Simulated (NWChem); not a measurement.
C₃H₉BO; SMILES COB(C)C

```xyz
14

B      0.0113     0.4913     0.0000
C      0.8054     1.8556     0.0000
H      0.5199     2.4679     0.8834
H      0.5199     2.4679    -0.8834
H      1.9050     1.7250     0.0000
C     -1.5733     0.4146     0.0000
H     -1.9456    -0.1468     0.8854
H     -1.9456    -0.1468    -0.8854
H     -2.0608     1.4085     0.0000
O      0.7713    -0.6515     0.0000
C      0.2026    -1.9498     0.0000
H      1.0266    -2.6906     0.0000
H     -0.4274    -2.1261     0.8991
H     -0.4274    -2.1261    -0.8991
```
Atoms are numbered in this order, from 1.

Program: NWChem. Pople sets run with spherical d functions. Medium grid unless said otherwise, to which SCAN and Minnesota functionals are sensitive. All runs use the structure optimised with PBE-D3(BJ)/def2-SVP. Level r2SCAN/6-31G*: energy and gradient; each run changes one setting, and changes count from the defaults (medium grid, exact Coulomb integrals, symmetry on).

**Question.** Which setting moves the energy most, and by about how much (Coulomb fitting, Ahlrichs set; defaults; symmetry off; extra-fine grid)?

**Answer.** Coulomb fitting, Ahlrichs set, by about 700 μHa.
| setting | size of the energy change (μHa) | largest change of a gradient component (μHa/bohr) | time, defaults = 1 (rough) |
|---|---|---|---|
| defaults | < 10 | < 30 | about 1 |
| extra-fine grid | 200 | 60 | 2 |
| Coulomb fitting, Ahlrichs set | 700 | 100 | 0.5 |
| symmetry off | < 10 | other frame | about 1 |
